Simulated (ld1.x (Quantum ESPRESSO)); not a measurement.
# A PAW potential for Pm, from input to tests

Do these settings give a usable potential? It is generated, then checked for transferability, scattering, ghosts and hardness.

The numbers are computed with ld1.x (Quantum ESPRESSO) 7.5 (PBEsol, scalar-relativistic, spin-unpolarised reference atom).

**1. Starting point**

The settings as typed:

| Property | Result |
| --- | --- |
| element | promethium (Pm, Z = 61) |
| type | PAW |
| frozen core | [Kr] 4d10 |
| valence charge | 15 |
| reference configuration | 4f5 5s2 5p6 5d1 6s1 6p0 |
| partial waves | 5s (bound): rcut 1.85, rcutus 2.25 bohr; 6s (bound): rcut 1.85, rcutus 2.25 bohr; 5p (bound): rcut 2.25, rcutus 2.85 bohr; 6p (bound, empty): rcut 2.25, rcutus 2.85 bohr; 5d (bound): rcut 3.60, rcutus 5.68 bohr; 5d channel at 1.75 Ry: rcut 3.60, rcutus 5.68 bohr; 4f (bound): rcut 1.15, rcutus 1.60 bohr; 4f channel at 0.5 Ry: rcut 1.15, rcutus 1.60 bohr |
| local potential | all-electron potential smoothed inside 3.80 bohr (lloc = -1) |
| core correction | Bessel-smoothed model core inside 1.25 bohr |
| augmentation charge | BESSEL, radius 1.05 bohr |

An earlier all-electron run gives the scale for the radii.

All-electron outer shells of the reference configuration (PBEsol, scalar-relativistic, ld1.x):

| shell | level (eV) | outermost node (bohr) | outermost maximum (bohr) |
| --- | --- | --- | --- |
| 4p | -235.40 | 0.31 | 0.58 |
| 4d | -121.61 | 0.29 | 0.60 |
| 5s | -40.74 | 0.70 | 1.29 |
| 5p | -21.60 | 0.75 | 1.46 |
| 6s | -3.17 | 1.74 | 3.82 |
| 5d | -1.21 | 0.86 | 2.29 |
| 4f | -1.13 | – | 0.64 |
| 6p | -1.03 | 2.11 | 5.28 |

**2. Generation**

Input file Pm.in:

```
 &input
   title='Pm', zed=61., rel=1, dft='PBESOL', iswitch=3,
   config='[Xe] 4f5 5d1 6s1 6p0',
   nld=4, rlderiv=6.15, eminld=-5.0, emaxld=5.0, deld=0.02
 /
 &inputp
   pseudotype=3, lpaw=.true., tm=.true., lloc=-1, rcloc=3.80,
   nlcc=.true., new_core_ps=.true., rcore=1.25,
   which_augfun='BESSEL', rmatch_augfun=1.05,
   file_pseudopw='Pm.UPF', file_wfcaegen='ae.wfc', file_wfcncgen='nc.wfc', file_beta='beta', file_chi='chi', file_wfcusgen='us.wfc'
 /
8
5S  1  0   2.00   0.00  1.85  2.25  0.0
6S  2  0   1.00   0.00  1.85  2.25  0.0
5P  2  1   6.00   0.00  2.25  2.85  0.0
6P  3  1   0.00   0.00  2.25  2.85  0.0
5D  3  2   1.00   0.00  3.60  5.68  0.0
5D  3  2   0.00   1.75  3.60  5.68  0.0
4F  4  3   5.00   0.00  1.15  1.60  0.0
4F  4  3   0.00   0.50  1.15  1.60  0.0
 &test
   configts(1)='4f5 5s2 5p6 5d1 6s1 6p0'
 /
```

The run is started by

```console
$ ld1.x < Pm.in > Pm.out
```

The output, Pm.out (without the banner and most projector matrices):

```text
     Program LD1 v.7.5
     --------------------------- All-electron run ----------------------------

     Pm
     scalar relativistic calculation

     atomic number is 61.00
     dft =PBESOL   lsd =0 sic =0 latt =0  beta=0.20 tr2=1.0E-14
     Exchange-correlation= PBESOL
                           (   1   4  10   8   0   0   0)
     mesh =1259 r(mesh) = 100.89962 a.u. xmin = -7.00 dx = 0.01250
     1 Ry =  13.60569312 eV, c = 137.03599908

     n l     nl                  e(Ry)          e(Ha)          e(eV)
     1 0     1S 1( 2.00)     -3307.7256     -1653.8628    -45003.8995
     2 0     2S 1( 2.00)      -537.7520      -268.8760     -7316.4884
     2 1     2P 1( 6.00)      -480.2695      -240.1348     -6534.4000
     3 0     3S 1( 2.00)      -117.1932       -58.5966     -1594.4943
     3 1     3P 1( 6.00)       -99.1468       -49.5734     -1348.9605
     4 0     4S 1( 2.00)       -23.2245       -11.6123      -315.9857
     4 1     4P 1( 6.00)       -17.3015        -8.6507      -235.3985
     3 2     3D 1(10.00)       -74.4029       -37.2014     -1012.3030
     5 0     5S 1( 2.00)        -2.9945        -1.4972       -40.7421
     5 1     5P 1( 6.00)        -1.5876        -0.7938       -21.5998
     4 2     4D 1(10.00)        -8.9383        -4.4692      -121.6121
     4 3     4F 1( 5.00)        -0.0831        -0.0415        -1.1302
     5 2     5D 1( 1.00)        -0.0888        -0.0444        -1.2086
     6 0     6S 1( 1.00)        -0.2327        -0.1164        -3.1662
     6 1     6P 1( 0.00)        -0.0754        -0.0377        -1.0253

     final scf error:  3.9E-15 reached in  32 iterations

     Etot =  -20033.806097 Ry,  -10016.903048 Ha, -272573.817836 eV

     Ekin =   21367.828140 Ry,   10683.914070 Ha,  290724.112384 eV
     Encl =  -48725.749566 Ry,  -24362.874783 Ha, -662947.595784 eV
     Eh   =    7774.225510 Ry,    3887.112755 Ha,  105773.726554 eV
     Exc  =    -450.110181 Ry,    -225.055090 Ha,   -6124.060989 eV

     normalization and overlap integrals

     s(1S/1S) =  1.000000  <r> =   0.0232  <r2> =    0.0007  r(max) =   0.0148
     s(2S/2S) =  1.000000  <r> =   0.0990  <r2> =    0.0116  r(max) =   0.0843
     s(2P/2P) =  1.000000  <r> =   0.0871  <r2> =    0.0093  r(max) =   0.0673
     s(3S/3S) =  1.000000  <r> =   0.2606  <r2> =    0.0776  r(max) =   0.2379
     s(3P/3P) =  1.000000  <r> =   0.2589  <r2> =    0.0777  r(max) =   0.2350
     s(4S/4S) =  1.000000  <r> =   0.5930  <r2> =    0.3968  r(max) =   0.5497
     s(4P/4P) =  1.000000  <r> =   0.6279  <r2> =    0.4484  r(max) =   0.5779
     s(3D/3D) =  1.000000  <r> =   0.2363  <r2> =    0.0657  r(max) =   0.1924
     s(5S/5S) =  1.000000  <r> =   1.4423  <r2> =    2.3428  r(max) =   1.2861
     s(5P/5P) =  1.000000  <r> =   1.7022  <r2> =    3.3017  r(max) =   1.4574
     s(4D/4D) =  1.000000  <r> =   0.6882  <r2> =    0.5499  r(max) =   0.6000
     s(4F/4F) =  1.000002  <r> =   1.0866  <r2> =    1.7352  r(max) =   0.6387
     s(5D/5D) =  1.000000  <r> =   3.6694  <r2> =   17.3364  r(max) =   2.2856
     s(6S/6S) =  1.000000  <r> =   4.5184  <r2> =   23.2807  r(max) =   3.8157
     s(6P/6P) =  1.000000  <r> =   6.4882  <r2> =   48.7484  r(max) =   5.2811

     ------------------------ End of All-electron run ------------------------

     --------------------- Generating PAW atomic setup --------------------

      Generating local potential from pseudized AE potential:
      Matching radius rcloc =   3.8000

      Local pseudo, rcloc= 3.816 Estimated cut-off energy=     1.63 Ry

      Computing core charge for nlcc:

       r > 1.25 : true rho core
      Core charge pseudized with two Bessel functions
      Integrated core pseudo-charge :  11.55
      Wfc-us  5S rcutus= 2.257  Estimated cut-off energy=    10.74 Ry
      Wfc-us  6S rcutus= 2.257  Estimated cut-off energy=    21.45 Ry
      Wfc-us  5P rcutus= 2.827  Estimated cut-off energy=    10.76 Ry
      Wfc-us  6P rcutus= 2.827  Estimated cut-off energy=    20.01 Ry
      Wfc-us  5D rcutus= 5.692  Estimated cut-off energy=     3.62 Ry
      Wfc-us  5D rcutus= 5.692  Estimated cut-off energy=     6.75 Ry
      Wfc-us  4F rcutus= 1.591  Estimated cut-off energy=    62.62 Ry
      Wfc-us  4F rcutus= 1.591  Estimated cut-off energy=    74.13 Ry

     Required augmentation: BESSEL   radius:    1.050000
     Suggested rho cutoff for augmentation: 139.43 Ry

     Estimated PAW energy = -561.530334 Ryd

     The PAW screened D coefficients
    -2.15793    -0.41084     0.00000     0.00000     0.00000     0.00000
     0.00000     0.00000
    -0.41084    -0.26295     0.00000     0.00000     0.00000     0.00000
     0.00000     0.00000
     0.00000     0.00000    -1.80193    -0.41083     0.00000     0.00000
     0.00000     0.00000
     0.00000     0.00000    -0.41083    -0.36577     0.00000     0.00000
     0.00000     0.00000
     0.00000     0.00000     0.00000     0.00000    -0.12856     0.04788
     0.00000     0.00000
     0.00000     0.00000     0.00000     0.00000     0.04788     0.22775
     0.00000     0.00000
     0.00000     0.00000     0.00000     0.00000     0.00000     0.00000
    -3.60882    -1.67230
     0.00000     0.00000     0.00000     0.00000     0.00000     0.00000
    -1.67230    -0.90664

     The PAW descreened D coefficients (US)
    -4.17618    -1.45911     0.00000     0.00000     0.00000     0.00000
     0.00000     0.00000
    -1.45911    -0.71362     0.00000     0.00000     0.00000     0.00000
     0.00000     0.00000
     0.00000     0.00000     0.43466    -1.32190     0.00000     0.00000
     0.00000     0.00000
     0.00000     0.00000    -1.32190    -1.11426     0.00000     0.00000
     0.00000     0.00000
     0.00000     0.00000     0.00000     0.00000     6.13342     0.82785
     0.00000     0.00000
     0.00000     0.00000     0.00000     0.00000     0.82785     0.94344
     0.00000     0.00000
     0.00000     0.00000     0.00000     0.00000     0.00000     0.00000
    -0.00622     0.40800
     0.00000     0.00000     0.00000     0.00000     0.00000     0.00000
     0.40800     0.33834

     ------------------- End of pseudopotential generation -------------------

     [... the all-electron block is printed once more ...]


     Computing logarithmic derivative in   6.17430
     Computing logarithmic derivative in   6.17430
     Computing the partial wave expansion
     R is outside the sphere for l=    0 j= 0.00
     R is outside the sphere for l=    0 j= 0.00
     R is outside the sphere for l=    1 j= 0.00
     R is outside the sphere for l=    1 j= 0.00
     R is outside the sphere for l=    2 j= 0.00
     R is outside the sphere for l=    2 j= 0.00
     R is outside the sphere for l=    3 j= 0.00
     R is outside the sphere for l=    3 j= 0.00

     ---------------------- Testing the pseudopotential ----------------------

     Pm
     scalar relativistic calculation

     atomic number is 61.00   valence charge is 15.00
     dft = SLA  PW   PSX  PSC   lsd =0 sic =0 latt =0  beta=0.20 tr2=1.0E-14
     mesh =1259 r(mesh) = 100.89962 xmin = -7.00 dx = 0.01250

     n l     nl             e AE (Ry)        e PS (Ry)    De AE-PS (Ry)
     4 3     4F   1( 5.00)       -0.08307       -0.08332        0.00025
     1 0     5S   1( 2.00)       -2.99449       -2.99474        0.00025
     2 1     5P   1( 6.00)       -1.58756       -1.58776        0.00020
     3 2     5D   1( 1.00)       -0.08883       -0.08892        0.00009
     2 0     6S   1( 1.00)       -0.23271       -0.23281        0.00010
     3 1     6P   1( 0.00)       -0.07536       -0.07544        0.00008

     eps = 2.4E-15  iter = 17

     Etot =  -20033.806097 Ry,  -10016.903048 Ha, -272573.817836 eV
     Etotps =  -561.530350 Ry,    -280.765175 Ha,   -7640.009627 eV

     Ekin =     265.875184 Ry,     132.937592 Ha,    3617.416167 eV
     Encl =    -501.991976 Ry,    -250.995988 Ha,   -6829.948777 eV
     Ehrt =     124.696246 Ry,      62.348123 Ha,    1696.578854 eV
     Ecxc =    -450.109805 Ry,    -225.054902 Ha,   -6124.055872 eV
     (Ecc =     -25.252835 Ry,     -12.626418 Ha,    -343.582324 eV)

     ---------------------- End of pseudopotential test ----------------------
```

Wall time 1.7 s (1 thread of Neoverse-V1, shared host). This counts the later configuration tests of the new file too.

Partial waves on a coarse radial grid (AE all-electron, PS pseudo):

```
r (bohr)    5d AE   5d PS    6s AE    6s PS
   0.284  -0.0112  0.0006  -0.0135  -0.2529
   0.568  -0.2063  0.0049   0.1040  -0.4165
   0.852  -0.0060  0.0158  -0.1448  -0.4456
   1.136   0.2267  0.0356  -0.2375  -0.3542
   1.420   0.3872  0.0648  -0.1647  -0.1954
   1.704   0.4776  0.1030  -0.0206  -0.0232
   1.988   0.5192  0.1480   0.1318   0.1324
   2.272   0.5301  0.1968   0.2634   0.2634
   2.556   0.5232  0.2457   0.3656   0.3656
   2.840   0.5067  0.2907   0.4385   0.4385
   3.124   0.4855  0.3286   0.4865   0.4865
   3.408   0.4624  0.3567   0.5141   0.5141
   3.692   0.4388  0.3737   0.5257   0.5257
   3.976   0.4152  0.3795   0.5247   0.5247
   4.260   0.3919  0.3751   0.5140   0.5140
   4.544   0.3688  0.3627   0.4960   0.4960
   4.828   0.3461  0.3447   0.4725   0.4725
   5.112   0.3240  0.3239   0.4454   0.4454
   5.396   0.3024  0.3024   0.4160   0.4160
   5.680   0.2814  0.2814   0.3854   0.3854
   5.964   0.2613  0.2613   0.3546   0.3546
   6.248   0.2422  0.2422   0.3243   0.3243
   6.532   0.2240  0.2240   0.2951   0.2951
   6.816   0.2069  0.2069   0.2674   0.2674
   7.100   0.1909  0.1909   0.2414   0.2414
   7.384   0.1760  0.1760   0.2173   0.2173
```

**3. Configuration tests**

Input file Pm.test.in:

```
 &input
   title='Pm', zed=61., rel=1, dft='PBESOL', iswitch=2,
   config='[Xe] 4f5 5d1 6s1 6p0'
 /
 &test
   file_pseudo='Pm.UPF', nconf=8,
   configts(1)='4f5 5s2 5p6 5d1 6s1 6p0',
   configts(2)='4f5 5s2 5p6 5d0 6s2 6p0',
   configts(3)='4f5 5s2 5p6 5d0 6s1 6p0',
   configts(4)='4f5 5s2 5p6 5d0 6s0 6p0',
   configts(5)='4f3 5s2 5p6 5d0 6s0 6p0',
   configts(6)='4f5 5s2 5p6 5d0 6s1 6p1',
   configts(7)='4f5 5s2 5p6 5d0 6s0 6p2',
   configts(8)='4f5 5s1 5p6 5d0 6s2 6p0'
 /
```

The run is started by

```console
$ ld1.x < Pm.test.in > Pm.test.out
```

Pm.test.out, the pseudopotential blocks:

```text
     ---------------------- Testing the pseudopotential ----------------------

     Pm
     scalar relativistic calculation

     atomic number is 61.00   valence charge is 15.00
     dft =SLA  PW   PSX  PSC   lsd =0 sic =0 latt =0  beta=0.20 tr2=1.0E-14
     mesh =1259 r(mesh) = 100.89962 xmin = -7.00 dx = 0.01250

     n l     nl             e AE (Ry)        e PS (Ry)    De AE-PS (Ry)
     4 3     4F   1( 5.00)       -0.08307       -0.08332        0.00025
     1 0     5S   1( 2.00)       -2.99449       -2.99474        0.00025
     2 1     5P   1( 6.00)       -1.58756       -1.58776        0.00020
     3 2     5D   1( 1.00)       -0.08883       -0.08892        0.00009
     2 0     6S   1( 1.00)       -0.23271       -0.23281        0.00010
     3 1     6P   1( 0.00)       -0.07536       -0.07544        0.00008

     eps = 3.1E-15  iter = 16

     Etot =  -20033.806097 Ry,  -10016.903048 Ha, -272573.817836 eV
     Etotps =  -561.530350 Ry,    -280.765175 Ha,   -7640.009622 eV

     Ekin =     265.875188 Ry,     132.937594 Ha,    3617.416216 eV
     Encl =    -501.991979 Ry,    -250.995990 Ha,   -6829.948822 eV
     Ehrt =     124.696246 Ry,      62.348123 Ha,    1696.578858 eV
     Ecxc =    -450.109805 Ry,    -225.054902 Ha,   -6124.055874 eV
     (Ecc =     -25.252835 Ry,     -12.626418 Ha,    -343.582324 eV)

     ---------------------- End of pseudopotential test ----------------------
```

7 tests gave no usable energy difference (4f5 5s2 5p6 5d0 6s2 6p0; 4f5 5s2 5p6 5d0 6s1 6p0; 4f5 5s2 5p6 5d0 6s0 6p0; 4f3 5s2 5p6 5d0 6s0 6p0; others); the test run stopped with "negative rho".

**4. Logarithmic derivatives**

Taken from the files of the generation run. The phase is arctan(r·u′/u) with u = r·R, unwrapped, with energies in Ry. A pole is an energy at which the radial function vanishes at the test radius. The pseudo phase is shifted by a multiple of π to meet the all-electron one at the reference energy. Levels narrower than the energy grid can be missing from the poles. The last column is the largest difference on the grid between −1 and +1 Ry.

```tsv
channel	radius (bohr)	reference (Ry)	poles AE	poles PS	window around the reference with phases within 0.05 rad (Ry)	largest difference near zero (rad)
s	6.17	-0.23	-0.11, 1.19, 3.26	-0.11, 1.19, 3.25	below 4.3	0.003
p	6.17	-0.08	-1.59, 0.22, 1.64, 3.80	-1.59, 0.22, 1.65, 3.83	below 2.5	0.005
d	6.17	-0.09	-0.04, 0.87, 2.50, 4.78	-0.03, 1.24, 2.83	-0.1 to 0.0	2.162
f	6.17	-0.08	-0.09, 0.81, 2.06, 3.87	-0.09, 0.81, 2.10, 4.14	below 1.3	0.000
```

Phases (rad) along the scan:

```
E (Ry)     d AE     d PS     f AE     f PS
 -5.00    1.498    1.498    1.499    1.499
 -4.48    1.494    1.494    1.496    1.496
 -3.96    1.489    1.489    1.491    1.491
 -3.44    1.483    1.483    1.485    1.485
 -2.92    1.476    1.476    1.478    1.478
 -2.40    1.466    1.466    1.469    1.469
 -1.88    1.452    1.453    1.457    1.457
 -1.36    1.430    1.433    1.439    1.439
 -0.84    1.390    1.398    1.409    1.409
 -0.32    1.251    1.283    1.340    1.340
  0.20   -2.116   -1.819   -2.204   -2.204
  0.72   -4.637   -3.613   -4.656   -4.656
  1.24   -4.868   -4.711   -5.118   -5.108
  1.76   -7.471   -7.471   -7.758   -7.750
  2.28   -7.814   -7.785   -7.906   -7.893
  2.80   -7.902   -7.851   -8.403   -8.135
  3.32   -8.100   -7.901  -10.893  -10.817
  3.84  -10.791   -7.998  -10.992  -10.961
  4.36  -10.951  -10.462  -11.064  -11.018
  4.88  -11.004  -10.931  -11.486  -11.087
```

**5. Plane-wave convergence, by spherical Bessel functions**

This step uses the generator's waves and projectors in a separate script. Basis: spherical Bessel functions vanishing at 20 bohr, q² up to the cutoff; potential fixed at the reference.

All-electron valence levels (Ry): 5s -2.9945, 6s -0.2327, 5p -1.5876, 6p -0.0754, 5d -0.0888, 4f -0.0831. The lowest levels of each channel (Ry) by cutoff; the last column sums, over occupied levels, occupation times the distance from the level at 400 Ry. A positive value at high cutoff is not a bound level.

| cutoff (Ry) | s #1 | s #2 | p #1 | p #2 | d #1 | f #1 | Σ f·Δε (mRy) |
| --- | --- | --- | --- | --- | --- | --- | --- |
| 8 | -2.9854 | -0.2189 | -1.5836 | -0.0620 | -0.0888 | 0.0853 | 897.9 |
| 12 | -2.9941 | -0.2297 | -1.5873 | -0.0700 | -0.0888 | 0.0853 | 847.4 |
| 18 | -2.9943 | -0.2326 | -1.5875 | -0.0751 | -0.0888 | 0.0853 | 842.4 |
| 25 | -2.9945 | -0.2327 | -1.5876 | -0.0752 | -0.0888 | 0.0851 | 841.3 |
| 35 | -2.9945 | -0.2327 | -1.5876 | -0.0752 | -0.0888 | 0.0009 | 419.9 |
| 45 | -2.9945 | -0.2327 | -1.5876 | -0.0753 | -0.0888 | -0.0744 | 43.4 |
| 55 | -2.9945 | -0.2327 | -1.5876 | -0.0753 | -0.0888 | -0.0819 | 6.1 |
| 70 | -2.9945 | -0.2327 | -1.5876 | -0.0753 | -0.0888 | -0.0823 | 4.0 |
| 90 | -2.9945 | -0.2327 | -1.5876 | -0.0753 | -0.0888 | -0.0830 | 0.6 |
| 110 | -2.9945 | -0.2327 | -1.5876 | -0.0753 | -0.0888 | -0.0830 | 0.4 |
| 400 | -2.9945 | -0.2327 | -1.5876 | -0.0753 | -0.0888 | -0.0831 | 0.0 |

The sum stays within 10 mRy from 55 Ry and within 1 mRy from 90 Ry. The sum leaves out empty levels, which can need more. Ghost test: no level below the all-electron spectrum of its channel (s, p, d, f tested).

**6. What came out**

| quantity | value |
| --- | --- |
| cutoffs for 10 and 1 mRy, occupied levels | 55 Ry and 90 Ry |
| bound ghosts | none found |
| configuration tests | no usable energy difference |
| largest phase difference near zero energy, channels read | 2.162 rad |
| lowest eigenvalue of the overlap (Bessel basis) | 0.089 (p) |

In words: The test run broke off, so later configurations gave nothing; no test gave an energy difference. By its cutoff, 55 Ry for the looser tolerance, it is of middling hardness. The slowest occupied level is 4f: taken alone it needs 70 Ry to come within 1 mRy, against 18 Ry for 6s. No bound ghost shows below the valence levels. Near zero energy the largest phase difference among the channels read is 2.16 rad, in the d channel.
